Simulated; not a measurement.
# AsF (singlet): trial inputs and their diagnosis

3 inputs are run for AsF (singlet) as typed; the log has to tell whether the result can be used and what must change.

Computed with an electronic-structure code, Gaussian basis. Level: the settings change from run to run.

8 further runs of the same task are left out: 1 that didn't finish, 7 set aside as unsound or not needed.

## 1. The geometry

The geometry is a PBE0/def2-TZVP stationary point (not a proven minimum). No spin-orbit coupling is included. 

2 atoms, charge 0, spin multiplicity 1.

Atoms are counted from 1 here; the program's logs count them from 0.

Bond lengths: F1–As2 1.737 Å.

As a file:

```xyz
2

F     0.0000    0.0000    0.0000
As    0.0000    0.0000    1.7370
```

## 2. Try 1

Contents of in.yaml:

```yaml
crystal:
  periodic: [false, false, false]
  atoms:
    - {symbol: F, position_ang: [0.000000, 0.000000, 0.000000]}
    - {symbol: As, position_ang: [0.000000, 0.000000, 1.737000]}
basis:
  gaussian: {orbitals: STO-3G}
hamiltonian: {xc: pbe0}
correlation: {method: fic_mrcisd_q, electrons: all, active_space: {window: {electrons: 2, orbitals: 2}}}
```

The run is started by

```
$ dft run in.yaml --threads 1 --pin off --events-out ev --progress --plain --max-ram 2393MiB
```

The program printed:

```text
Error: invalid value for `correlation.active_space`: it starts from restricted Hartree–Fock orbitals; set hamiltonian.xc: hf without magnetization.spin_polarized
```

Run time: 0.03 s. Hardware: 1 thread of Intel Xeon Platinum 8259CL at 2.50GHz, shared host.

**Diagnosis.** The run was refused. An active space is asked on a functional's orbitals. Cure: start from Hartree-Fock.

## 3. Try 2

Contents of in.yaml:

```yaml
crystal:
  periodic: [false, false, false]
  atoms:
    - {symbol: F, position_ang: [0.000000, 0.000000, 0.000000]}
    - {symbol: As, position_ang: [0.000000, 0.000000, 1.737000]}
basis:
  gaussian: {orbitals: STO-3G}
magnetization: {spin_polarized: false}
correlation: {method: CCSDT(Q), electrons: all}
accuracy: high
output: {forces: true}
```

The command is unchanged.

The program printed:

```text
Error: YAML parse error: error: line 9 column 23: unknown variant `CCSDT(Q)`, expected one of mp2, rpa, ccsd, ccsd_t, bccd, bccd_t, ccsdt, ccsdt_q, ccsdt_q_b, ccsdtq, fci, sc_nevpt2, fic_nevpt4_sd, fic_mrcisd_q, fic_mrcisd_q_relaxed
  --> <input>:9:23
   |
 7 |   gaussian: {orbitals: STO-3G}
 8 | magnetization: {spin_polarized: false}
 9 | correlation: {method: CCSDT(Q), electrons: all}
   |                       ^ unknown variant `CCSDT(Q)`, expected one of mp2, rpa, ccsd, ccsd_t, bccd, bccd_t, ccsdt, ccsdt_q, ccsdt_q_b, ccsdtq, fci, sc_nevpt2, fic_nevpt4_sd, fic_mrcisd_q, fic_mrcisd_q_relaxed
10 | accuracy: high
11 | output: {forces: true}
   |
```

Wall time 0.03 s (1 thread of Intel Xeon Platinum 8259CL at 2.50GHz, shared host).

Diagnosis: The run was refused. The method's name isn't one that the program knows. Cure: name one from the list in the message.

## 4. Try 3

Contents of in.yaml:

```yaml
crystal:
  periodic: [false, false, false]
  atoms:
    - {symbol: F, position_ang: [0.000000, 0.000000, 0.000000]}
    - {symbol: As, position_ang: [0.000000, 0.000000, 1.737000]}
basis:
  gaussian: {orbitals: cc-pVDZ}
correlation: {active_space: {window: {electrons: 2, orbitals: 2}, states: [{multiplicity: 1, weights: []}]}}
accuracy: high
```

Launched as before.

The program printed:

```text
Error: set 0 has no weights, but each of its states needs one positive weight
```

Wall time 0.03 s (1 thread of Intel Xeon Platinum 8259CL at 2.50GHz, shared host).

Diagnosis: The run was refused. The list of states asked for (weights, spin or count) can't be met. Cure: mend what the message names.

## 5. How the runs ended

```tsv
try	level	ended	cause	time
1	MRCISD+Q(2,2)/STO-3G	refused	an active space is asked on a functional's orbitals	0.03 s
2	'CCSDT(Q)'/STO-3G	refused	the method's name isn't one that the program knows	0.03 s
3	CASSCF(2,2)/cc-pVDZ	refused	the list of states asked for (weights, spin or count) can't be met	0.03 s
```

3 refused.
